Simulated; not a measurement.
# B3F: a trial structure relaxed, part 2 of 4

Where does B3F go from the start given, anti-BiF3 (D0_3) type (Fm-3m, No. 225)?

DFT PBE, scalar-relativistic, plane waves, PAW. Earlier steps stand in the parts before.

### Step 3. A loose first relaxation

input.yaml

```yaml
crystal:
  lattice:
    - [0.0, 2.5791180512, 2.5791180512]
    - [2.5791180512, 0.0, 2.5791180512]
    - [2.5791180512, 2.5791180512, 0.0]
  atoms:
    - { symbol: B, position: [0.5, 0.5, 0.5] }
    - { symbol: B, position: [0.25, 0.25, 0.25] }
    - { symbol: B, position: [0.75, 0.75, 0.75] }
    - { symbol: F, position: [0.0, 0.0, 0.0] }
basis:
  ecutwfc: 420
kpoints:
  mp_grid: { grid: [6, 6, 6] }
hamiltonian:
  xc: pbe
scf:
  occupations: { method: gaussian, width: 0.1 }
  lower_state_search: "off"
output:
  forces: true
  stress: true
  eigenvalues: true
relax:
  adjacent_minimum: "off"
  f_tol: 0.04
  max_steps: 70
  cell: { stress_tol: 0.4 }
```

On the command line:

```bash
> dft run input.yaml --threads 1 --pin off --max-ram 2560MiB --backend cpu --events-out ev --progress --plain --runs-dir out
```

The log of the run:

```text
Warning: RAYON_NUM_THREADS=1 ignored (pool sized by the plan → 1); use --threads N
Engine: dft, aarch64-unknown-linux-gnu
Pseudopotentials: kind: paw
Pseudopotential: B, paw, valence charge 3, recommended cutoff 420 eV (normal), B.paw
Pseudopotential: F, paw, valence charge 7, recommended cutoff 420 eV (normal), F.paw
Functional definition: PBE
  parameter kappa = 0.804
  parameter beta = 0.06672455060314922
  exchange = pbe_x(kappa = kappa, mu = beta*pi^2/3)
  correlation = pbe_c(beta = beta)
Crystal: 4 atoms, lattice volume = 34.312 Å³
Basis set: ecut = 420 eV, 645 PW (Γ), exchange–correlation on 50×50×50 points (8 copies of the dense FFT grid, shifted against one another)
Bands: 12, of which v1, the nominal top of the filled ones, is band 8 counted from 1 (7 counted from 0)
Symmetry: 48 space group operations
Space group: Fm-3m (ITA 225), of the structure as read, at distance tolerance 3.2e-5 Å
k-points: 16 of 216
Non-local potential: B, projectors of the file, l = 0: 2, l = 1: 2, l = 2: 1
Non-local potential: F, projectors of the file, l = 0: 2, l = 1: 2, l = 2: 1
PAW form: soft (Blöchl's): semilocal exchange-correlation on the pseudo side does not see the compensation charge
PAW one-centre angular grid: B, 110 points (default); XC on 64 Gauss nodes
PAW one-centre angular grid: F, 110 points (default); XC on 64 Gauss nodes
Initial density: superposition of atomic densities (neutral atoms: chi_scale 0, normalization atom), corrected by the library's trained network
Initial wavefunctions: pseudopotential atomic-orbital guess
Functional: x = pbe(κ = 0.804, μ = 0.2195149727645171), c = pbe(β = 0.06672455060314922)
SCF iter   1: F=—  HF=-1267.068180 eV  |F-HF|=—  |Δ(HF+E_count)|=         —  Δρ=9.72e-3  dr2=3.07e-2  ethr=1.77e-3  ⟨swp⟩=5.0  Hψ=1016  notcnv=0
preconditioner: auto → none  [insulator: Δε(μ)=0.154 eV  Ē_g=10.449 eV  σ=0.100 eV  W_gap=0.61  n_scr=8 (ndim 8)  ℏωp=25.4 eV  f_vac=0.000  D(μ)=3.01/eV (n_scr^D=26)  ε∞_Penn≈6.9]
SCF iter   2: F=—  HF=-1267.064296 eV  |F-HF|=—  |Δ(HF+E_count)|=   3.88e-3  Δρ=2.73e-3  dr2=2.35e-3  ethr=1.92e-4  ⟨swp⟩=1.0  Hψ=320  notcnv=0
SCF iter   3: F=—  HF=-1267.064398 eV  |F-HF|=—  |Δ(HF+E_count)|=   1.02e-4  Δρ=8.08e-4  dr2=1.51e-4  ethr=1.47e-5  ⟨swp⟩=1.4  Hψ=221  notcnv=0
SCF iter   4: F=—  HF=-1267.064432 eV  |F-HF|=—  |Δ(HF+E_count)|=   3.31e-5  Δρ=1.33e-4  dr2=3.10e-6  ethr=9.47e-7  ⟨swp⟩=2.1  Hψ=297  notcnv=0
SCF iter   5: F=—  HF=-1267.064431 eV  |F-HF|=—  |Δ(HF+E_count)|=   1.01e-6  Δρ=1.67e-5  dr2=3.59e-8  ethr=1.94e-8  ⟨swp⟩=2.5  Hψ=310  notcnv=0
SCF iter   6: F=-1267.064431 eV  HF=-1267.064431 eV  |F-HF|=4.84e-10  |Δ(HF+E_count)|=   3.97e-8  Δρ=1.77e-6  dr2=6.05e-10  ethr=2.24e-10  ⟨swp⟩=2.0  Hψ=641  notcnv=0
SCF 1 converged in 6 iterations: F = -1267.064431 eV  dr2 = 6.05e-10
relax step   1: F+E_penalty+E_count = -1267.06443062 eV  Δ(F+E_penalty+E_count) = +0.000e0 eV  max|allowed force component| = 1.388e-17 eV/Å  Δτ_max = 0.0000 Å  P = -16.658 GPa  Ω = 34.312 Å³  (6 SCF iters, dr2 threshold 1.00e-7 eV, accepted)
Crystal: 4 atoms, lattice volume = 30.926 Å³
Basis set: ecut = 420 eV, 609 PW (Γ), exchange–correlation on 50×50×50 points (8 copies of the dense FFT grid, shifted against one another)
Initial density: handed on by an earlier stage of this run
Initial wavefunctions: those handed on with the density
iter 1 solved again at ethr=1.54e-3 eV; its pass at ethr=3.10e-3 eV (dr2=2.46e-1 eV) is discarded
SCF iter   1: F=—  HF=-1267.370871 eV  |F-HF|=—  |Δ(HF+E_count)|=         —  Δρ=2.30e-2  dr2=2.48e-1  ethr=1.54e-3  ⟨swp⟩=1.0  Hψ=1354  notcnv=0
preconditioner: auto → none  [metal: Δε(μ)=0.054 eV  Ē_g=10.999 eV  σ=0.100 eV  W_gap=0.30  n_scr=8 (ndim 8)  ℏωp=26.7 eV  f_vac=0.000  D(μ)=2.21/eV (n_scr^D=26)]
SCF iter   2: F=—  HF=-1267.316673 eV  |F-HF|=—  |Δ(HF+E_count)|=   5.42e-2  Δρ=5.77e-3  dr2=1.39e-2  ethr=1.54e-3  ⟨swp⟩=2.4  Hψ=300  notcnv=0
SCF iter   3: F=—  HF=-1267.312032 eV  |F-HF|=—  |Δ(HF+E_count)|=   4.64e-3  Δρ=1.88e-3  dr2=1.41e-3  ethr=8.72e-5  ⟨swp⟩=1.1  Hψ=289  notcnv=0
SCF iter   4: F=—  HF=-1267.311545 eV  |F-HF|=—  |Δ(HF+E_count)|=   4.87e-4  Δρ=2.10e-4  dr2=1.05e-5  ethr=8.81e-6  ⟨swp⟩=2.2  Hψ=307  notcnv=0
SCF iter   5: F=—  HF=-1267.311561 eV  |F-HF|=—  |Δ(HF+E_count)|=   1.57e-5  Δρ=5.56e-5  dr2=3.16e-7  ethr=6.57e-8  ⟨swp⟩=2.2  Hψ=298  notcnv=0
SCF iter   6: F=-1267.311561 eV  HF=-1267.311561 eV  |F-HF|=9.61e-9  |Δ(HF+E_count)|=   1.68e-7  Δρ=5.51e-6  dr2=1.25e-8  ethr=1.98e-9  ⟨swp⟩=2.1  Hψ=640  notcnv=0
SCF 2 converged in 6 iterations: F = -1267.311561 eV  dr2 = 1.25e-8
relax step   2: F+E_penalty+E_count = -1267.31156079 eV  Δ(F+E_penalty+E_count) = -2.471e-1 eV  max|allowed force component| = 1.642e-16 eV/Å  Δτ_max = 0.0000 Å  P = -4.475 GPa  Ω = 30.926 Å³  energy of the carried Pulay correction = +1.167e-2 eV  (6 SCF iters, dr2 threshold 4.00e-7 eV, accepted)
Crystal: 4 atoms, lattice volume = 29.845 Å³
Basis set: ecut = 420 eV, 561 PW (Γ), exchange–correlation on 50×50×50 points (8 copies of the dense FFT grid, shifted against one another)
iter 1 solved again at ethr=2.22e-4 eV; its pass at ethr=3.10e-3 eV (dr2=3.56e-2 eV) is discarded
SCF iter   1: F=—  HF=-1267.335527 eV  |F-HF|=—  |Δ(HF+E_count)|=         —  Δρ=8.81e-3  dr2=3.43e-2  ethr=2.22e-4  ⟨swp⟩=1.0  Hψ=1289  notcnv=0
preconditioner: auto → none  [metal: Δε(μ)=0.058 eV  Ē_g=11.388 eV  σ=0.100 eV  W_gap=0.32  n_scr=8 (ndim 8)  ℏωp=27.2 eV  f_vac=0.000  D(μ)=2.11/eV (n_scr^D=14)]
SCF iter   2: F=—  HF=-1267.328344 eV  |F-HF|=—  |Δ(HF+E_count)|=   7.18e-3  Δρ=2.43e-3  dr2=2.82e-3  ethr=2.14e-4  ⟨swp⟩=2.1  Hψ=249  notcnv=0
SCF iter   3: F=—  HF=-1267.327527 eV  |F-HF|=—  |Δ(HF+E_count)|=   8.17e-4  Δρ=5.98e-4  dr2=1.47e-4  ethr=1.76e-5  ⟨swp⟩=1.2  Hψ=206  notcnv=0
SCF iter   4: F=—  HF=-1267.327496 eV  |F-HF|=—  |Δ(HF+E_count)|=   3.11e-5  Δρ=6.04e-5  dr2=4.43e-7  ethr=9.18e-7  ⟨swp⟩=2.2  Hψ=301  notcnv=0
iter 5 did not close the SCF: its close was put off for the readings that it lacked (scf_convergence_deferred on its scf_iter line)
SCF iter   5: F=-1267.327496 eV  HF=-1267.327496 eV  |F-HF|=6.91e-9  |Δ(HF+E_count)|=   7.34e-8  Δρ=1.76e-5  dr2=3.09e-8  ethr=2.77e-9  ⟨swp⟩=2.5  Hψ=305  notcnv=0
SCF iter   6: F=-1267.327496 eV  HF=-1267.327496 eV  |F-HF|=5.67e-10  |Δ(HF+E_count)|=   1.43e-8  Δρ=1.66e-6  dr2=7.01e-10  ethr=1.93e-10  ⟨swp⟩=2.0  Hψ=588  notcnv=0
SCF 3 converged in 6 iterations: F = -1267.327496 eV  dr2 = 7.01e-10
relax step   3: F+E_penalty+E_count = -1267.32749592 eV  Δ(F+E_penalty+E_count) = -1.594e-2 eV  max|allowed force component| = 1.133e-16 eV/Å  Δτ_max = 0.0000 Å  P = +1.104 GPa  Ω = 29.845 Å³  energy of the carried Pulay correction = +1.565e-2 eV  (6 SCF iters, dr2 threshold 4.00e-7 eV, accepted)
Crystal: 4 atoms, lattice volume = 30.043 Å³
iter 1 solved again at ethr=7.81e-6 eV; its pass at ethr=3.10e-3 eV (dr2=1.25e-3 eV) is discarded
SCF iter   1: F=—  HF=-1267.327712 eV  |F-HF|=—  |Δ(HF+E_count)|=         —  Δρ=1.73e-3  dr2=1.32e-3  ethr=7.81e-6  ⟨swp⟩=1.0  Hψ=1131  notcnv=0
preconditioner: auto → none  [metal: Δε(μ)=0.069 eV  Ē_g=11.406 eV  σ=0.100 eV  W_gap=0.36  n_scr=8 (ndim 8)  ℏωp=27.1 eV  f_vac=0.000  D(μ)=2.43/eV (n_scr^D=26)]
SCF iter   2: F=—  HF=-1267.327457 eV  |F-HF|=—  |Δ(HF+E_count)|=   2.55e-4  Δρ=5.37e-4  dr2=1.44e-4  ethr=7.81e-6  ⟨swp⟩=1.8  Hψ=242  notcnv=0
SCF iter   3: F=—  HF=-1267.327436 eV  |F-HF|=—  |Δ(HF+E_count)|=   2.15e-5  Δρ=1.02e-4  dr2=5.06e-6  ethr=9.02e-7  ⟨swp⟩=1.2  Hψ=215  notcnv=0
iter 4 did not close the SCF: its close was put off for the readings that it lacked (scf_convergence_deferred on its scf_iter line)
SCF iter   4: F=-1267.327434 eV  HF=-1267.327434 eV  |F-HF|=2.85e-9  |Δ(HF+E_count)|=   1.45e-6  Δρ=1.13e-5  dr2=1.90e-8  ethr=3.16e-8  ⟨swp⟩=2.1  Hψ=281  notcnv=0
iter 5 did not close the SCF: its close was put off for the readings that it lacked (scf_convergence_deferred on its scf_iter line)
SCF iter   5: F=-1267.327434 eV  HF=-1267.327434 eV  |F-HF|=4.52e-10  |Δ(HF+E_count)|=   4.23e-9  Δρ=3.57e-6  dr2=1.17e-9  ethr=1.19e-10  ⟨swp⟩=2.3  Hψ=303  notcnv=0
SCF iter   6: F=-1267.327434 eV  HF=-1267.327434 eV  |F-HF|=1.82e-11  |Δ(HF+E_count)|=  7.28e-10  Δρ=2.74e-7  dr2=2.45e-11  ethr=7.31e-12  ⟨swp⟩=1.0  Hψ=560  notcnv=0
SCF 4 converged in 6 iterations: F = -1267.327434 eV  dr2 = 2.45e-11
relax step   4: F+E_penalty+E_count = -1267.32743440 eV  Δ(F+E_penalty+E_count) = +6.153e-5 eV  max|allowed force component| = 1.365e-16 eV/Å  Δτ_max = 0.0000 Å  P = +0.000 GPa  Ω = 30.043 Å³  energy of the carried Pulay correction = +1.491e-2 eV  (6 SCF iters, dr2 threshold 4.00e-7 eV, accepted)
Basis set: ecut = 420 eV, 561 PW (Γ), exchange–correlation on 48×48×48 points (8 copies of the dense FFT grid, shifted against one another)
Initial wavefunctions: pseudopotential atomic-orbital guess (no wavefunctions were taken with the density)
iter 1 solved again at ethr=1.22e-7 eV; its pass at ethr=3.10e-3 eV (dr2=1.95e-5 eV) is discarded
SCF iter   1: F=—  HF=-1267.321076 eV  |F-HF|=—  |Δ(HF+E_count)|=         —  Δρ=6.55e-4  dr2=1.74e-5  ethr=1.22e-7  ⟨swp⟩=2.9  Hψ=1566  notcnv=0
preconditioner: auto → none  [metal: Δε(μ)=0.077 eV  Ē_g=11.395 eV  σ=0.100 eV  W_gap=0.41  n_scr=8 (ndim 8)  ℏωp=27.1 eV  f_vac=0.000  D(μ)=2.42/eV (n_scr^D=26)]
SCF iter   2: F=—  HF=-1267.321090 eV  |F-HF|=—  |Δ(HF+E_count)|=   1.44e-5  Δρ=2.83e-4  dr2=2.64e-6  ethr=1.09e-7  ⟨swp⟩=2.4  Hψ=296  notcnv=0
SCF iter   3: F=—  HF=-1267.321095 eV  |F-HF|=—  |Δ(HF+E_count)|=   4.54e-6  Δρ=3.87e-5  dr2=5.93e-8  ethr=1.65e-8  ⟨swp⟩=2.1  Hψ=302  notcnv=0
SCF iter   4: F=—  HF=-1267.321097 eV  |F-HF|=—  |Δ(HF+E_count)|=   2.17e-6  Δρ=3.66e-6  dr2=3.29e-9  ethr=3.71e-10  ⟨swp⟩=2.1  Hψ=309  notcnv=0
iter 5 did not close the SCF: its close was put off for the readings that it lacked (scf_convergence_deferred on its scf_iter line)
SCF iter   5: F=-1267.321097 eV  HF=-1267.321097 eV  |F-HF|=1.46e-11  |Δ(HF+E_count)|=  6.31e-10  Δρ=2.29e-7  dr2=2.15e-11  ethr=2.05e-11  ⟨swp⟩=2.0  Hψ=316  notcnv=0
SCF iter   6: F=-1267.321097 eV  HF=-1267.321097 eV  |F-HF|=0.00e0  |Δ(HF+E_count)|=  2.50e-12  Δρ=4.65e-8  dr2=2.52e-13  ethr=1.00e-12  ⟨swp⟩=1.9  Hψ=518  notcnv=0
SCF 5 converged in 6 iterations: F = -1267.321097 eV  dr2 = 2.52e-13
relax step   5: F+E_penalty+E_count = -1267.32109696 eV  Δ(F+E_penalty+E_count) = +6.337e-3 eV  max|allowed force component| = 1.018e-16 eV/Å  Δτ_max = 0.0000 Å  P = -0.545 GPa  Ω = 30.043 Å³  stress off target by 5.45e-1 GPa  SCF on the basis re-selected at this cell (its energy is not comparable with the rows above)  (6 SCF iters)
basis re-selected at this cell: Δ(F+E_penalty+E_count) = +6.337e-3 eV, ΔP = -0.546 GPa vs the last step (what re-selecting the basis moved, of the pressure what is left beyond the Pulay correction that the steps carried, after the strain that the cell walked since its last selection, with what the two solves' SCF thresholds leave and, on support functions, any second-order correction that the steps lacked; it is no measure of the basis error at this ecutwfc). The dense FFT grid was sized anew with the basis: this SCF ran on 24×24×24 points, the steps before it on 25×25×25, so part of this shift can come from that change (see relax.cell in the input reference). This SCF's stress stands 5.45e-1 GPa from its target on what of the cell is left free (relax.cell.stress_tol is 4.00e-1 GPa) and its largest allowed force component is 1.02e-16 eV/Å (relax.f_tol is 4.00e-2 eV/Å): not within both, so this SCF does not close the relaxation
Crystal: 4 atoms, lattice volume = 29.945 Å³
iter 1 solved again at ethr=1.91e-6 eV; its pass at ethr=3.10e-3 eV (dr2=3.06e-4 eV) is discarded
SCF iter   1: F=—  HF=-1267.321643 eV  |F-HF|=—  |Δ(HF+E_count)|=         —  Δρ=8.48e-4  dr2=3.19e-4  ethr=1.91e-6  ⟨swp⟩=1.0  Hψ=1122  notcnv=0
preconditioner: auto → none  [metal: Δε(μ)=0.079 eV  Ē_g=11.416 eV  σ=0.100 eV  W_gap=0.42  n_scr=8 (ndim 8)  ℏωp=27.1 eV  f_vac=0.000  D(μ)=2.38/eV (n_scr^D=26)]
SCF iter   2: F=—  HF=-1267.321583 eV  |F-HF|=—  |Δ(HF+E_count)|=   6.01e-5  Δρ=2.64e-4  dr2=3.45e-5  ethr=1.91e-6  ⟨swp⟩=1.7  Hψ=239  notcnv=0
SCF iter   3: F=—  HF=-1267.321574 eV  |F-HF|=—  |Δ(HF+E_count)|=   9.50e-6  Δρ=5.19e-5  dr2=1.31e-6  ethr=2.16e-7  ⟨swp⟩=1.2  Hψ=215  notcnv=0
iter 4 did not close the SCF: its close was put off for the readings that it lacked (scf_convergence_deferred on its scf_iter line)
SCF iter   4: F=-1267.321573 eV  HF=-1267.321573 eV  |F-HF|=9.96e-10  |Δ(HF+E_count)|=   3.67e-7  Δρ=5.44e-6  dr2=4.94e-9  ethr=8.18e-9  ⟨swp⟩=2.1  Hψ=276  notcnv=0
iter 5 did not close the SCF: its close was put off for the readings that it lacked (scf_convergence_deferred on its scf_iter line)
SCF iter   5: F=-1267.321573 eV  HF=-1267.321573 eV  |F-HF|=8.14e-11  |Δ(HF+E_count)|=  7.52e-10  Δρ=1.58e-6  dr2=2.42e-10  ethr=3.09e-11  ⟨swp⟩=2.2  Hψ=305  notcnv=0
SCF iter   6: F=-1267.321573 eV  HF=-1267.321573 eV  |F-HF|=6.14e-12  |Δ(HF+E_count)|=  1.47e-10  Δρ=1.41e-7  dr2=8.11e-12  ethr=1.51e-12  ⟨swp⟩=1.0  Hψ=562  notcnv=0
SCF 6 converged in 6 iterations: F = -1267.321573 eV  dr2 = 8.11e-12
relax step   6: F+E_penalty+E_count = -1267.32157314 eV  Δ(F+E_penalty+E_count) = -4.762e-4 eV  max|allowed force component| = 9.021e-17 eV/Å  Δτ_max = 0.0000 Å  P = +0.007 GPa  Ω = 29.945 Å³  energy of the carried Pulay correction = +3.100e-4 eV  (6 SCF iters, dr2 threshold 4.00e-7 eV, accepted)
iter 1 solved again at ethr=1.50e-8 eV; its pass at ethr=3.10e-3 eV (dr2=2.41e-6 eV) is discarded
SCF iter   1: F=—  HF=-1267.321204 eV  |F-HF|=—  |Δ(HF+E_count)|=         —  Δρ=2.83e-5  dr2=3.27e-8  ethr=1.50e-8  ⟨swp⟩=2.9  Hψ=1582  notcnv=0
preconditioner: auto → none  [metal: Δε(μ)=0.075 eV  Ē_g=11.422 eV  σ=0.100 eV  W_gap=0.40  n_scr=8 (ndim 8)  ℏωp=27.1 eV  f_vac=0.000  D(μ)=2.39/eV (n_scr^D=26)]
SCF iter   2: F=—  HF=-1267.321206 eV  |F-HF|=—  |Δ(HF+E_count)|=   2.09e-6  Δρ=1.23e-5  dr2=5.40e-9  ethr=2.04e-10  ⟨swp⟩=2.0  Hψ=308  notcnv=0
iter 3 did not close the SCF: its close was put off for the readings that it lacked (scf_convergence_deferred on its scf_iter line)
SCF iter   3: F=-1267.321206 eV  HF=-1267.321206 eV  |F-HF|=2.10e-10  |Δ(HF+E_count)|=   9.29e-9  Δρ=1.57e-6  dr2=1.51e-10  ethr=3.37e-11  ⟨swp⟩=2.1  Hψ=304  notcnv=0
iter 4 did not close the SCF: its close was put off for the readings that it lacked (scf_convergence_deferred on its scf_iter line)
SCF iter   4: F=-1267.321206 eV  HF=-1267.321206 eV  |F-HF|=7.96e-12  |Δ(HF+E_count)|=  2.35e-10  Δρ=2.29e-7  dr2=1.48e-11  ethr=1.00e-12  ⟨swp⟩=2.4  Hψ=314  notcnv=0
iter 5 did not close the SCF: its close was put off for the readings that it lacked (scf_convergence_deferred on its scf_iter line)
SCF iter   5: F=-1267.321206 eV  HF=-1267.321206 eV  |F-HF|=4.55e-13  |Δ(HF+E_count)|=  9.09e-13  Δρ=6.61e-8  dr2=9.42e-13  ethr=1.00e-12  ⟨swp⟩=1.0  Hψ=192  notcnv=0
iter 6 did not close the SCF: its close was put off for the readings that it lacked (scf_convergence_deferred on its scf_iter line)
SCF iter   6: F=-1267.321206 eV  HF=-1267.321206 eV  |F-HF|=0.00e0  |Δ(HF+E_count)|=    0.00e0  Δρ=6.75e-9  dr2=8.29e-15  ethr=1.00e-12  ⟨swp⟩=1.0  Hψ=192  notcnv=0
SCF iter   7: F=-1267.321206 eV  HF=-1267.321206 eV  |F-HF|=4.55e-13  |Δ(HF+E_count)|=    0.00e0  Δρ=9.82e-10  dr2=3.82e-16  ethr=1.00e-12  ⟨swp⟩=1.0  Hψ=448  notcnv=0
SCF 7 converged in 7 iterations: F = -1267.321206 eV  dr2 = 3.82e-16
relax step   7: F+E_penalty+E_count = -1267.32120637 eV  Δ(F+E_penalty+E_count) = +3.668e-4 eV  max|allowed force component| = 1.295e-16 eV/Å  Δτ_max = 0.0000 Å  P = -0.010 GPa  Ω = 29.945 Å³  stress off target by 1.00e-2 GPa  SCF on the basis re-selected at this cell (its energy is not comparable with the rows above)  (7 SCF iters)
basis re-selected at this cell: Δ(F+E_penalty+E_count) = +3.668e-4 eV, ΔP = -0.017 GPa vs the last step (what re-selecting the basis moved, of the pressure what is left beyond the Pulay correction that the steps carried, after the strain that the cell walked since its last selection, with what the two solves' SCF thresholds leave and, on support functions, any second-order correction that the steps lacked; it is no measure of the basis error at this ecutwfc). This SCF's stress stands 1.00e-2 GPa from its target on what of the cell is left free (relax.cell.stress_tol is 4.00e-1 GPa) and its largest allowed force component is 1.30e-16 eV/Å (relax.f_tol is 4.00e-2 eV/Å): within both
SCF converged after 7 iterations
Free energy (F): -1267.321206 eV
Harris-Foulkes:  -1267.321206 eV  (|F-HF|=4.55e-13)
Internal energy: -1267.309270 eV  (E = F + TS)
E sigma→0 (E₀):  -1267.315238 eV
Entropy (-TS):   -0.011936 eV (-2.984 meV/atom)
Fermi energy:    8.691674 eV
--- Per-component energies (eV) ---
  E_band       = 24.384330
  E_kinetic    = 332.732711
  E_local      = -585.148493  (includes V_loc(G=0)·N_el)
  E_nonlocal   = 112.042014
  E_hartree    = 223.597629
  E_xc         = -170.217234
  E_vxc        = -209.259212  (∫ρ·V_xc dr)
  E_paw        = -435.320330  (= ΣΔE_a)
  E_vpaw       = -73.179997  (= ΣTr[D̂ρ^β])
  E_aug_tail   = 0.002049  (compensation charges beyond the density's cutoff)
  E_ewald      = -744.997616
  E_smearing   = -0.011936  (= −TS)
  E_closure    = 0.000000  (closes the sum)
  Σ components = -1267.321206   (vs F -1267.321206, Δ=0.00e0)
--- Forces (eV/Å), atoms counted from 1 ---
  atom   1  B      0.00000000    -0.00000000     0.00000000
  atom   2  B      0.00000000    -0.00000000     0.00000000
  atom   3  B     -0.00000000    -0.00000000     0.00000000
  atom   4  F     -0.00000000     0.00000000     0.00000000
  max |Σ_I F_I| component: 7.40e-17 eV/Å
--- Stress (GPa, compression-positive) ---
       -0.010037      -0.000000      -0.000000
       -0.000000      -0.010037       0.000000
        0.000000      -0.000000      -0.010037
  P = ⅓ Tr σ = -0.0100 GPa (-0.100 kbar)
--- Band table (eV; the first three rows and the last of 16) ---
  k-point 0: bands = ["-15.2142", "-1.8959", "3.4816", "3.4816", "3.4816", "8.7364", "8.7364", "8.7364", "10.1634", "10.1634", "10.1634", "11.1598"]
  k-point 1: bands = ["-15.1314", "-2.0347", "3.1655", "3.3174", "3.3174", "7.3006", "8.4260", "8.4260", "10.4706", "10.6263", "10.6263", "13.0308"]
  k-point 2: bands = ["-14.9584", "-2.3207", "2.2772", "3.0664", "3.0664", "6.8473", "7.6396", "7.6396", "10.5339", "11.9560", "11.9560", "14.4535"]
  k-point 15: bands = ["-14.7615", "-1.0168", "0.0833", "0.2548", "3.9695", "7.0158", "7.0762", "7.8581", "9.8957", "13.1628", "15.8715", "16.0817"]
--- Relaxed structure (5 steps of the walk, 5 accepted, 2 SCFs on fresh bases) ---
  F+E_penalty+E_count = -1267.32120637 eV   max|allowed force component| = 1.295e-16 eV/Å   (the final SCF, on the basis selected at the relaxed cell)
  cell:  # Å, volume = 29.9447 Å³
    - [-6.480676321767992e-34, 2.4646947291961587, 2.4646947291961587]
    - [2.4646947291961587, -1.2061700966691116e-33, 2.4646947291961587]
    - [2.4646947291961587, 2.4646947291961587, -2.3168019712072137e-34]
  atoms:
    - { symbol: B, position: [0.5, 0.5, 0.5] }
    - { symbol: B, position: [0.25, 0.25, 0.25] }
    - { symbol: B, position: [0.7499999999999999, 0.7499999999999999, 0.7499999999999999] }
    - { symbol: F, position: [9.149506456413555e-35, 2.3043921680871542e-35, -5.046327152899718e-35] }
```

It took 6.8 s on 1 thread of Arm Neoverse N1, shared host; peak memory 0.27 GiB.

Relaxation path:

| step | energy from step 1 (eV/cell) | largest force component (eV/Å) | pressure (GPa) | volume (Å³) |
| --- | --- | --- | --- | --- |
| 1 | 0.0000 | 0.0000 | -16.66 | 34.31 |
| 2 | -0.2471 | 0.0000 | -4.48 | 30.93 |
| 3 | -0.2631 | 0.0000 | 1.10 | 29.84 |
| 4 | -0.2630 | 0.0000 | 0.00 | 30.04 |
| 5 | -0.2567 | 0.0000 | -0.55 | 30.04 |
| 6 | -0.2571 | 0.0000 | 0.01 | 29.94 |
| 7 | -0.2568 | 0.0000 | -0.01 | 29.94 |

Step 1 is the start. Steps 5, 7 each repeat the geometry before them on a plane-wave basis chosen anew, so the energy can jump there without any move.

Lengths and angles in the start's conventional setting:

|  | before | after | change |
| --- | --- | --- | --- |
| a (Å) | 5.158 | 4.929 | -4.4 % |
| b (Å) | 5.158 | 4.929 | -4.4 % |
| c (Å) | 5.158 | 4.929 | -4.4 % |
| volume (Å³/atom) | 8.58 | 7.49 | -12.7 % |
| shortest distance (Å) | 2.234 | 2.134 | -4.4 % |
| space group (0.01 Å) | Fm-3m | Fm-3m | same |

The run keeps the 48 symmetry operations of the start, so it could not have lowered the symmetry.

[end of part 2 of 4]
